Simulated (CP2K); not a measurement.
# C2H7ISi (SMILES C[SiH](C)I): a chain of runs

Wanted: a geometry optimisation (GFN2-xTB), then a structure relaxation, then a band of images between two shapes (GFN2-xTB) of C2H7ISi. 

The results are computed with CP2K 2026.2.

2 further runs of the same task are left out: 2 set aside as unsound or not needed.

### 1 The system as given

C2H7ISi has 11 atoms, charge 0, and is taken as a singlet. SMILES: `C[SiH](C)I`. Geometry: relaxed at PBE0-D4/def2-TZVP. The run starts from this shape.

Bond lengths: C1–Si2 1.862 Å, Si2–C3 1.862 Å, Si2–I4 2.461 Å, C1–H5 1.092 Å, C1–H6 1.094 Å, C1–H7 1.091 Å, Si2–H8 1.486 Å, C3–H9 1.092 Å, C3–H10 1.094 Å, C3–H11 1.091 Å. Some angles: C1–Si2–C3 112.6°, C1–Si2–I4 108.5°, C3–Si2–I4 108.5°, C1–Si2–H8 110.7°, C3–Si2–H8 110.7°, I4–Si2–H8 105.7°, Si2–C1–H5 110.7°, Si2–C1–H6 109.9°, Si2–C1–H7 110.9°, Si2–C3–H9 110.7°.

### 2 A geometry optimisation at GFN2-xTB (run 1)

molecule.xyz

```xyz
11

C     -0.862800     1.330600    -0.097200
Si    -0.437600    -0.482400    -0.102300
C      1.310000    -0.808700     0.452200
I     -0.701700    -1.339100    -2.394300
H     -0.186300     1.888400    -0.748200
H     -0.775300     1.730500     0.917500
H     -1.884600     1.492700    -0.444700
H     -1.402400    -1.249400     0.727100
H      2.023200    -0.286200    -0.188800
H      1.445900    -0.457700     1.479700
H      1.537000    -1.875700     0.419600
```

molecule.inp

```
&GLOBAL
   PROJECT molecule
   RUN_TYPE GEO_OPT
   PRINT_LEVEL LOW
&END GLOBAL

&MOTION
   &GEO_OPT
      OPTIMIZER LBFGS
      MAX_ITER 100
      MAX_FORCE 4.5E-04
      RMS_FORCE 3.0E-04
   &END GEO_OPT
   &PRINT
      &TRAJECTORY
         &EACH
            GEO_OPT 1
         &END EACH
      &END TRAJECTORY
      &FORCES ON
         &EACH
            GEO_OPT 1
         &END EACH
      &END FORCES
      &RESTART OFF
      &END RESTART
      &RESTART_HISTORY OFF
      &END RESTART_HISTORY
   &END PRINT
&END MOTION

&FORCE_EVAL
   METHOD Quickstep
   &DFT
      ! Quickstep
      &QS
         METHOD XTB
         EPS_DEFAULT 1.0E-10
         &XTB
            GFN_TYPE TBLITE
            &TBLITE
               METHOD GFN2
            &END TBLITE
            CHECK_ATOMIC_CHARGES F
         &END XTB
      &END QS
      &POISSON
         PERIODIC NONE
         POISSON_SOLVER ANALYTIC
      &END POISSON
      &SCF
         SCF_GUESS ATOMIC
         EPS_SCF 1.0E-07
         MAX_SCF 150
         ADDED_MOS 2
         &DIAGONALIZATION
            ALGORITHM STANDARD
         &END DIAGONALIZATION
         &MIXING
            METHOD DIRECT_P_MIXING
            ALPHA 0.4
         &END MIXING
         &SMEAR ON
            METHOD FERMI_DIRAC
            ELECTRONIC_TEMPERATURE [K] 300
         &END SMEAR
      &END SCF
      ! extra output
      &PRINT
         &MOMENTS
            PERIODIC F
            REFERENCE COM
            MAX_MOMENT 1
         &END MOMENTS
         &MULLIKEN OFF
         &END MULLIKEN
         &HIRSHFELD OFF
         &END HIRSHFELD
      &END PRINT
   &END DFT
   ! structure
   &SUBSYS
      ! box in angstrom
      &CELL
         ABC 11.9 11.8 11.9
         PERIODIC NONE
      &END CELL
      &TOPOLOGY
         COORD_FILE_NAME molecule.xyz
         COORD_FILE_FORMAT XYZ
         &CENTER_COORDINATES
         &END CENTER_COORDINATES
      &END TOPOLOGY
   &END SUBSYS
&END FORCE_EVAL
```

Command:

```
$ OMP_NUM_THREADS=1 cp2k.psmp molecule.inp > molecule.out
```

The log of the run:

```text
CP2K| version string:                                       CP2K version 2026.2
 CP2K| Input file name                                              molecule.inp

 GLOBAL| Basis set file name                                           BASIS_SET
 GLOBAL| Potential file name                                           POTENTIAL
 GLOBAL| Coordinate file name                                       molecule.xyz
 GLOBAL| Method name                                                        CP2K
 GLOBAL| Project name                                                   molecule
 GLOBAL| Run type                                                        GEO_OPT
 GLOBAL| FFT library                                                       FFTW3
 GLOBAL| Diagonalization library                                       ScaLAPACK
 GLOBAL| Global print level                                                  LOW
 GLOBAL| Total number of message passing processes                             1
 GLOBAL| Number of threads for this process                                    1
 GLOBAL| CPU model name                                                  UNKNOWN

 GENERATE|  Preliminary Number of Bonds generated:                             0
 GENERATE|  Achieved consistency in connectivity generation.

                  #####   #####        #     #   #     #       #
                 #     # #     #      #    ##### #     #   # #####  ####
                 #     # #           #       #   ###   #       #   #    #
                 #     #  #####     #        #   #  #  #   #   #   ######
                 #   # #       #   #         #   #   # #   #   #   #
                 #    #  #     #  #          #   #  #  # # #   #    #   #
                  #### #  #####  #           #   ###   ##  #   #     ###

                                   GFN2-xTB
                                 Version 0.0

 TOTAL NUMBERS AND MAXIMUM NUMBERS

  Total number of            - Atomic kinds:                                   4
                             - Atoms:                                         11
                             - Shell sets:                                    17
                             - Shells:                                        17
                             - Primitive Cartesian functions:                 59
                             - Cartesian basis functions:                     35
                             - Spherical basis functions:                     33

  Maximum angular momentum of the orbital basis functions:                     2

 SCF PARAMETERS         Density guess:                                    ATOMIC
                        --------------------------------------------------------
                        max_scf:                                             150
                        max_scf_history:                                       0
                        max_diis:                                              4
                        --------------------------------------------------------
                        eps_scf:                                        1.00E-07
                        eps_scf_history:                                0.00E+00
                        eps_diis:                                       1.00E-01
                        eps_eigval:                                     1.00E-05
                        --------------------------------------------------------
                        level_shift [a.u.]:                             0.000000
                        added MOs                                        20    0
                        --------------------------------------------------------
                        Mixing method:                           DIRECT_P_MIXING
                        --------------------------------------------------------
                        Smear method:                                FERMI_DIRAC
                        Electronic temperature [K]:                        300.0
                        Electronic temperature [a.u.]:                  9.50E-04
                        Accuracy threshold:                             1.00E-10
                        --------------------------------------------------------
                        No outer SCF

 *******************************************************************************
 ***                     STARTING GEOMETRY OPTIMIZATION                      ***
 ***                                 L-BFGS                                  ***
 *******************************************************************************

 L-BFGS| RUNNING THE L-BFGS-B CODE
 L-BFGS| Machine precision = 2.220D-16

 L-BFGS| N =           33    M =            5
 L-BFGS| This problem is unconstrained.

 L-BFGS| At X0         0 variables are exactly at the bounds

 --------------------------
 OPTIMIZATION STEP:      1
 --------------------------

 Extrapolation method: initial_guess

 Number of electrons:                                                         26
 Number of occupied orbitals:                                                 13
 Number of molecular orbitals:                                                33

 Number of orbital functions:                                                 33
 Number of independent orbital functions:                                     33

 SCF WAVEFUNCTION OPTIMIZATION

[... 27 lines left out ...]
  *** SCF run converged in    24 steps ***
[... 11 lines left out ...]
  Total energy (extrapolated to T->0):                        -13.42823210199758
[... 44 lines left out ...]
  Repulsive potential energy:                                   0.61262992137698
[... 11 lines left out ...]
 TB_DIPOLE| Ref. Point [Bohr]      10.08005124       9.26469883       8.98655698
[... 42 lines left out ...]
  Self-consistent dispersion energy:                           -0.00724062079315
[... 11 lines left out ...]
 TB_DIPOLE| Moment [Debye]          0.08334584       0.56000968       1.85230498
[... 41 lines left out ...]
  Electronic entropic energy:                                  -0.00000000000000
[... 18 lines left out ...]
 OPT| Total energy [hartree]                                      -13.4291507884
[... 37 lines left out ...]
  Step     Update method      Time    Convergence         Total energy    Change
[... 25 lines left out ...]
  Total energy:                                               -13.42929597003928
[... 22 lines left out ...]
 OPT| Maximum step size is converged                                          NO
[... 48 lines left out ...]
  Core Hamiltonian energy:                                    -13.59142132246367
[... 11 lines left out ...]
 TB_DIPOLE| Dipole type                                             non-periodic
[... 23 lines left out ...]
 OPT| RMS step size is converged                                              NO
[... 47 lines left out ...]
  Electrostatic energy:                                         0.02065345987974
[... 11 lines left out ...]
 TB_DIPOLE| Moment [a.u.]           0.05604104       0.24644963       0.73797919
[... 25 lines left out ...]
 OPT| Maximum gradient is converged                                           NO
[... 44 lines left out ...]
  Non-self consistent dispersion energy:                        0.00001359045556
[... 11 lines left out ...]
 TB_DIPOLE| Derivative [a.u.]       0.00000000       0.00000000       0.00000000
[... 27 lines left out ...]
 OPT| RMS gradient is converged                                               NO
[... 42 lines left out ...]
  Fermi energy:                                                -0.23412051506262
[... 23 lines left out ...]
 OPT| Convergence limit for maximum step size                       0.0030000000
[... 49 lines left out ...]
  *** SCF run converged in    15 steps ***
[... 11 lines left out ...]
  Total energy (extrapolated to T->0):                        -13.42972186241051
[... 24 lines left out ...]
 OPT| Convergence limit for RMS step size                           0.0015000000
[... 46 lines left out ...]
  Repulsive potential energy:                                   0.14633086926913
[... 11 lines left out ...]
 TB_DIPOLE| Ref. Point [Bohr]      10.13116706       9.33630421       9.06319490
[... 38 lines left out ...]
  Self-consistent dispersion energy:                           -0.00722959640402
[... 11 lines left out ...]
 TB_DIPOLE| Moment [Debye]          0.16914207       0.66175344       1.90844131
[... 27 lines left out ...]
 OPT| Convergence limit for RMS gradient                            0.0003000000
[... 43 lines left out ...]
  Electronic entropic energy:                                  -0.00000000000000
[... 18 lines left out ...]
 OPT| Total energy [hartree]                                      -13.4297322973
[... 37 lines left out ...]
  Step     Update method      Time    Convergence         Total energy    Change
[... 26 lines left out ...]
  Total energy:                                               -13.42973741180321
[... 22 lines left out ...]
 OPT| Maximum step size is converged                                          NO
[... 48 lines left out ...]
  Core Hamiltonian energy:                                    -13.58913943624701
[... 11 lines left out ...]
 TB_DIPOLE| Dipole type                                             non-periodic
[... 23 lines left out ...]
 OPT| RMS step size is converged                                              NO
[... 45 lines left out ...]
  Electrostatic energy:                                         0.02052545753566
[... 11 lines left out ...]
 TB_DIPOLE| Moment [a.u.]           0.06746486       0.26454601       0.76320439
[... 25 lines left out ...]
 OPT| Maximum gradient is converged                                          YES
[... 42 lines left out ...]
  Non-self consistent dispersion energy:                        0.00001353338898
[... 1 line left out ...]
  Electronic entropic energy:                                  -0.00000000000000
  Fermi energy:                                                -0.23446722059588

  Total energy:                                               -13.42974805763652
  Total energy (extrapolated to T->0):                        -13.42974805763652

 TB_DIPOLE| Dipole type                                             non-periodic
 TB_DIPOLE| Ref. Point [Bohr]      10.13523253       9.34008310       9.06200554
 TB_DIPOLE| Moment [a.u.]           0.06725266       0.26410215       0.76241365
 TB_DIPOLE| Moment [Debye]          0.17093920       0.67128063       1.93786201
 TB_DIPOLE| Derivative [a.u.]       0.00000000       0.00000000       0.00000000

 ENERGY| Total FORCE_EVAL ( QS ) energy [hartree]            -13.429748057636525

 L-BFGS| At iterate   13    f= -1.34297D+01    |proj g|=  1.87687D-04

 OPT| **************************************************************************
 OPT| Step number                                                             13
 OPT| Optimization method                                                  LBFGS
 OPT| Total energy [hartree]                                      -13.4297480576
 OPT| Effective energy change [hartree]                            -0.0000011170
 OPT| Decrease in energy                                                     YES
 OPT| Used time [s]                                                        0.027
 OPT|
 OPT| Maximum step size                                             0.0019305484
 OPT| Convergence limit for maximum step size                       0.0030000000
 OPT| Maximum step size is converged                                         YES
 OPT|
 OPT| RMS step size                                                 0.0007148958
 OPT| Convergence limit for RMS step size                           0.0015000000
 OPT| RMS step size is converged                                             YES
 OPT|
 OPT| Maximum gradient                                              0.0001876869
 OPT| Convergence limit for maximum gradient                        0.0004500000
 OPT| Maximum gradient is converged                                          YES
 OPT|
 OPT| RMS gradient                                                  0.0000827582
 OPT| Convergence limit for RMS gradient                            0.0003000000
 OPT| RMS gradient is converged                                              YES
 OPT| **************************************************************************
 OPT| Estimated peak process memory after this step [MiB]                    141

 *******************************************************************************
 ***                    GEOMETRY OPTIMIZATION COMPLETED                      ***
 *******************************************************************************

 write_final_structure: Optimization converged, writing XYZ file gladly:
  molecule-FINAL-1_13.xyz

 write_final_structure: Optimization converged, writing CIF file gladly:
  molecule-FINAL-1_13.cif

 write_final_structure: Done!

                    Reevaluating energy at the minimum

 Extrapolation method: ASPC

 Number of electrons:                                                         26
 Number of occupied orbitals:                                                 13
 Number of molecular orbitals:                                                33

 Number of orbital functions:                                                 33
 Number of independent orbital functions:                                     33

 SCF WAVEFUNCTION OPTIMIZATION

  Step     Update method      Time    Convergence         Total energy    Change
  ------------------------------------------------------------------------------
     1 TBLite/Diag 0.40E+00    0.0     0.00000004       -13.4297480576 -1.34E+01

  *** SCF run converged in     1 steps ***

  Core Hamiltonian energy:                                    -13.58964369440599
  Repulsive potential energy:                                   0.14658269466886
  Electrostatic energy:                                         0.02052755637910
  Self-consistent dispersion energy:                           -0.00722814766747
  Non-self consistent dispersion energy:                        0.00001353338898
  Correction for halogen bonding:                               0.00000000000000
  Electronic entropic energy:                                  -0.00000000000000
  Fermi energy:                                                -0.23446722329002

  Total energy:                                               -13.42974805763652
  Total energy (extrapolated to T->0):                        -13.42974805763652

 TB_DIPOLE| Dipole type                                             non-periodic
 TB_DIPOLE| Ref. Point [Bohr]      10.13523253       9.34008310       9.06200554
 TB_DIPOLE| Moment [a.u.]           0.06725272       0.26410219       0.76241362
 TB_DIPOLE| Moment [Debye]          0.17093936       0.67128074       1.93786193
 TB_DIPOLE| Derivative [a.u.]       0.00000000       0.00000000       0.00000000

 ENERGY| Total FORCE_EVAL ( QS ) energy [hartree]            -13.429748057636521

 MEMORY| Estimated peak process memory [MiB]                                 141

 -------------------------------------------------------------------------------
 -                                                                             -
 -                                T I M I N G                                  -
 -                                                                             -
 -------------------------------------------------------------------------------
 SUBROUTINE                       CALLS  ASD         SELF TIME        TOTAL TIME
                                MAXIMUM       AVERAGE  MAXIMUM  AVERAGE  MAXIMUM
 CP2K                                 1  1.0    0.002    0.002    0.562    0.562
 cp_geo_opt                           1  2.0    0.000    0.000    0.554    0.554
 geoopt_lbfgs                         1  3.0    0.000    0.000    0.554    0.554
 cp_eval_at                          18  4.9    0.002    0.002    0.549    0.549
 cp_opt_gopt_step                    13  4.0    0.002    0.002    0.546    0.546
 qs_forces                           17  6.0    0.001    0.001    0.540    0.540
 qs_energies                         18  6.9    0.001    0.001    0.496    0.496
 scf_env_do_scf                      18  7.9    0.001    0.001    0.407    0.407
 scf_env_do_scf_inner_loop          240  9.0    0.051    0.051    0.406    0.406
 qs_scf_new_mos                     240 10.0    0.002    0.002    0.252    0.252
 cp_dbcsr_plus_fm_fm_t              275 11.9    0.002    0.002    0.145    0.145
 calculate_dm_sparse                258 11.0    0.001    0.001    0.136    0.136
 dbcsr_multiply_generic             350 13.0    0.008    0.008    0.125    0.125
 rebuild_ks_matrix                  257 10.8    0.000    0.000    0.089    0.089
 build_tblite_ks_matrix             257 11.8    0.082    0.082    0.088    0.088
 -------------------------------------------------------------------------------

 -------------------------------------------------------------------------------
```

Wall time 0.77 s (1 thread of Arm Neoverse V2, shared host).

The path in brief:

| step | energy from the first frame kept (eV) | largest force (eV/Å) |
| --- | --- | --- |
| 1 | 0.0000 | 0.1878 |
| 2 | -0.0040 | 0.1796 |
| 3 | -0.0110 | 0.1393 |
| 4 | -0.0125 | 0.2201 |
| 5 | -0.0139 | 0.0747 |
| 6 | -0.0143 | 0.0715 |
| 7 | -0.0155 | 0.0465 |
| 8 | -0.0157 | 0.0390 |
| 9 | -0.0158 | 0.0224 |
| 10 | -0.0160 | 0.0195 |
| 11 | -0.0161 | 0.0599 |
| 12 | -0.0162 | 0.0165 |
| 13 | -0.0163 | 0.0136 |
| 14 | -0.0163 | 0.0136 |

After the run. Bond lengths: C1–Si2 1.892 Å, Si2–C3 1.892 Å, Si2–I4 2.486 Å, C1–H5 1.087 Å, C1–H6 1.086 Å, C1–H7 1.086 Å, Si2–H8 1.460 Å, C3–H9 1.087 Å, C3–H10 1.086 Å, C3–H11 1.086 Å. Some angles: C1–Si2–C3 111.7°, C1–Si2–I4 107.4°, C3–Si2–I4 107.4°, C1–Si2–H8 112.7°, C3–Si2–H8 112.7°, I4–Si2–H8 104.4°, Si2–C1–H5 111.4°, Si2–C1–H6 111.1°, Si2–C1–H7 111.2°, Si2–C3–H9 111.4°.

(Continued in part 2 of 3.)
